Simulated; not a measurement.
# SiO2, 72 atoms: molecular dynamics on a GPU

Wanted: a short trajectory of SiO2 in a cell of 72 atoms; the run's time is noted too.

All numbers below are computed with a development build (DFT, PBE, PAW, task md).

**1. The cell**

It holds 24 Si, 48 O; a = 9.832 Å, b = 9.832 Å, c = 10.810 Å, α = 90.00°, β = 90.00°, γ = 120.00°; 12.57 Å³ an atom; space group P3_221.

**2. Running it**

Contents of input.yaml:

```yaml
crystal:
  lattice:
    - [9.832, 0, 0]
    - [-4.916, 8.51476177, 0]
    - [0, 0, 10.81]
  atoms:
    - { symbol: Si, position: [0.23485, 0.0, 0.333333333] }
    - { symbol: Si, position: [0.0, 0.23485, 0.166666667] }
    - { symbol: Si, position: [0.26515, 0.26515, 0.0] }
    - { symbol: O, position: [0.20675, 0.13345, 0.3929] }
    - { symbol: O, position: [0.36655, 0.0733, 0.226233333] }
    - { symbol: O, position: [0.4267, 0.29325, 0.059566667] }
    - { symbol: O, position: [0.13345, 0.20675, 0.1071] }
    - { symbol: O, position: [0.0733, 0.36655, 0.273766667] }
    - { symbol: O, position: [0.29325, 0.4267, 0.440433333] }
    - { symbol: Si, position: [0.23485, 0.0, 0.833333333] }
    - { symbol: Si, position: [0.0, 0.23485, 0.666666667] }
    - { symbol: Si, position: [0.26515, 0.26515, 0.5] }
    - { symbol: O, position: [0.20675, 0.13345, 0.8929] }
    - { symbol: O, position: [0.36655, 0.0733, 0.726233333] }
    - { symbol: O, position: [0.4267, 0.29325, 0.559566667] }
    - { symbol: O, position: [0.13345, 0.20675, 0.6071] }
    - { symbol: O, position: [0.0733, 0.36655, 0.773766667] }
    - { symbol: O, position: [0.29325, 0.4267, 0.940433333] }
    - { symbol: Si, position: [0.23485, 0.5, 0.333333333] }
    - { symbol: Si, position: [0.0, 0.73485, 0.166666667] }
    - { symbol: Si, position: [0.26515, 0.76515, 0.0] }
    - { symbol: O, position: [0.20675, 0.63345, 0.3929] }
    - { symbol: O, position: [0.36655, 0.5733, 0.226233333] }
    - { symbol: O, position: [0.4267, 0.79325, 0.059566667] }
    - { symbol: O, position: [0.13345, 0.70675, 0.1071] }
    - { symbol: O, position: [0.0733, 0.86655, 0.273766667] }
    - { symbol: O, position: [0.29325, 0.9267, 0.440433333] }
    - { symbol: Si, position: [0.23485, 0.5, 0.833333333] }
    - { symbol: Si, position: [0.0, 0.73485, 0.666666667] }
    - { symbol: Si, position: [0.26515, 0.76515, 0.5] }
    - { symbol: O, position: [0.20675, 0.63345, 0.8929] }
    - { symbol: O, position: [0.36655, 0.5733, 0.726233333] }
    - { symbol: O, position: [0.4267, 0.79325, 0.559566667] }
    - { symbol: O, position: [0.13345, 0.70675, 0.6071] }
    - { symbol: O, position: [0.0733, 0.86655, 0.773766667] }
    - { symbol: O, position: [0.29325, 0.9267, 0.940433333] }
    - { symbol: Si, position: [0.73485, 0.0, 0.333333333] }
    - { symbol: Si, position: [0.5, 0.23485, 0.166666667] }
    - { symbol: Si, position: [0.76515, 0.26515, 0.0] }
    - { symbol: O, position: [0.70675, 0.13345, 0.3929] }
    - { symbol: O, position: [0.86655, 0.0733, 0.226233333] }
    - { symbol: O, position: [0.9267, 0.29325, 0.059566667] }
    - { symbol: O, position: [0.63345, 0.20675, 0.1071] }
    - { symbol: O, position: [0.5733, 0.36655, 0.273766667] }
    - { symbol: O, position: [0.79325, 0.4267, 0.440433333] }
    - { symbol: Si, position: [0.73485, 0.0, 0.833333333] }
    - { symbol: Si, position: [0.5, 0.23485, 0.666666667] }
    - { symbol: Si, position: [0.76515, 0.26515, 0.5] }
    - { symbol: O, position: [0.70675, 0.13345, 0.8929] }
    - { symbol: O, position: [0.86655, 0.0733, 0.726233333] }
    - { symbol: O, position: [0.9267, 0.29325, 0.559566667] }
    - { symbol: O, position: [0.63345, 0.20675, 0.6071] }
    - { symbol: O, position: [0.5733, 0.36655, 0.773766667] }
    - { symbol: O, position: [0.79325, 0.4267, 0.940433333] }
    - { symbol: Si, position: [0.73485, 0.5, 0.333333333] }
    - { symbol: Si, position: [0.5, 0.73485, 0.166666667] }
    - { symbol: Si, position: [0.76515, 0.76515, 0.0] }
    - { symbol: O, position: [0.70675, 0.63345, 0.3929] }
    - { symbol: O, position: [0.86655, 0.5733, 0.226233333] }
    - { symbol: O, position: [0.9267, 0.79325, 0.059566667] }
    - { symbol: O, position: [0.63345, 0.70675, 0.1071] }
    - { symbol: O, position: [0.5733, 0.86655, 0.273766667] }
    - { symbol: O, position: [0.79325, 0.9267, 0.440433333] }
    - { symbol: Si, position: [0.73485, 0.5, 0.833333333] }
    - { symbol: Si, position: [0.5, 0.73485, 0.666666667] }
    - { symbol: Si, position: [0.76515, 0.76515, 0.5] }
    - { symbol: O, position: [0.70675, 0.63345, 0.8929] }
    - { symbol: O, position: [0.86655, 0.5733, 0.726233333] }
    - { symbol: O, position: [0.9267, 0.79325, 0.559566667] }
    - { symbol: O, position: [0.63345, 0.70675, 0.6071] }
    - { symbol: O, position: [0.5733, 0.86655, 0.773766667] }
    - { symbol: O, position: [0.79325, 0.9267, 0.940433333] }
kpoints:
  mp_grid: { grid: [1, 1, 1] }
hamiltonian:
  xc: pbe
  pseudopotentials: { kind: paw, source: jth }
magnetization:
  spin_polarized: false
scf:
  occupations: { method: fixed }
output:
  forces: true
  stress: false
md:
  ensemble: nvt_langevin
  temperature: 600
  timestep: 1.5
  n_steps: 12
  seed: 7
  initial_velocities: maxwell_boltzmann
basis:
  ecutwfc: "550 eV"
```

The run is started by

```bash
> dft run input.yaml --threads 11 --backend cuda --events-out ev
```

Output is read from the event file ev (JSON lines; wall_s counts from the launch). Shown abridged and rounded, without the events on hardware, phases and memory, routine notices, empty fields, tables of k points and occupations, and bookkeeping fields. Long arrays show their count and first entries.

ev, shortened:

```text
{"event":"deck_notice","wall_s":0.013,"data":{"kind":"symmetry_auto_disabled","severity":"warning","detail":"md: disabling space-group detection — thermal motion breaks the input geometry's symmetry, so the full k-mesh is solved, and no spatial operation symmetrises the density"}}
[... left out: 3 deck_notice ...]
{"event":"step_started","wall_s":0.014,"data":{"kind":"md"}}
{"event":"scf_started","wall_s":0.325,"data":{"index":0,"role":"production"}}
[...]
{"event":"density_extrapolation","wall_s":13.395,"data":{"scheme":"transplant","delta_rho_rms_e_ang3":0.06936,"sad_shift_rms_e_ang3":0.02587,"n_densities":4,"n_orbital_sets":3}}
[... left out: 1 scf_started, 1 setup, 11 scf_iter, 1 scf_done ...]
[...]
[... left out: 9 density_extrapolation, 9 scf_started, 9 setup, 64 scf_iter, 9 scf_done, 8 md_step ...]
[...]
{"event":"density_extrapolation","wall_s":59.650,"data":{"scheme":"transplant","delta_rho_rms_e_ang3":0.06902,"sad_shift_rms_e_ang3":0.02228,"n_densities":4,"n_orbital_sets":3}}
{"event":"scf_started","wall_s":59.652,"data":{"index":12,"role":"production"}}
[... left out: 1 setup, 11 scf_iter ...]
[...]
{"event":"nscf","wall_s":65.636,"data":{"n_k":1,"n_bands":264,"n_guard_bands":0,"n_alloc":1,"k_batch":1}}
[...]
{"event":"device_alloc_peak","wall_s":66.512,"data":{"alloc_peak_gib":[2.87755]}}
{"event":"step_finished","wall_s":66.513,"data":{"kind":"md"}}
```

It took 67 s on 1 × NVIDIA GB300 Max-Q with 11 threads of Arm Neoverse V2 (Grace), shared host; peak host memory 2 GiB. GPU memory at its peak: 2.9 GiB.

**3. Derived from the events**

Residual in the first SCF:

pass, log10 dr2 and a bar:
```
        1        2.2 ##############################
        2        0.9 ###########################
        3        0.4 #########################
        4       -1.4 #####################
        5       -2.6 #################
        6       -3.7 ##############
        7       -3.8 ##############
        8       -5.5 ##########
        9       -5.9 #########
       10       -7.4 #####
       11       -7.5 #####
       12       -8.8 #
       13       -9.2
```

Where the time went, from the events:

| stage | seconds | share (%) |
| --- | --- | --- |
| start-up | 0.33 | 0 |
| first SCF | 6.8 | 10 |
| all after it | 59 | 89 |

The trajectory:

| time (fs) | T (K) | potential (meV/atom) | SCF passes |
| --- | --- | --- | --- |
| 0.0 | 592 | 0.0 | 13 |
| 1.5 | 568 | 2.6 | 9 |
| 3.0 | 520 | 8.9 | 11 |
| 4.5 | 484 | 17.1 | 8 |
| 6.0 | 425 | 25.2 | 8 |
| 7.5 | 387 | 31.2 | 7 |
| 9.0 | 358 | 34.4 | 7 |
| 10.5 | 344 | 35.4 | 7 |
| 12.0 | 375 | 34.9 | 7 |
| 13.5 | 383 | 34.5 | 6 |
| 15.0 | 406 | 35.4 | 8 |
| 16.5 | 398 | 38.0 | 6 |
| 18.0 | 364 | 41.5 | 11 |

**4. What came out**

```
                      quantity                                                                                  value
time per pass of the first SCF                                                                                 0.52 s
                   free energy                                                     -42572.9187 eV (-591.2905 eV/atom)
          electrons solved for                                                                                    384
             SCF passes in all                                                                                    108
                 largest force                                                                             3.233 eV/Å
                         steps                                                                          12 of 1.50 fs
   temperature, first and last                                                                             592, 364 K
          time a step (median)                                                                                  4.8 s
                     wall time  67 s (1 × NVIDIA GB300 Max-Q with 11 threads of Arm Neoverse V2 (Grace), shared host)
```

In words: The largest share of the engine's clock (89 %) was the work after the first SCF. At 4.8 s a step, one picosecond costs about 54 min on this hardware. 18 fs are too few for averages. The k sampling stands for a supercell only 9 Å thick at its thinnest, so the values belong to these settings.
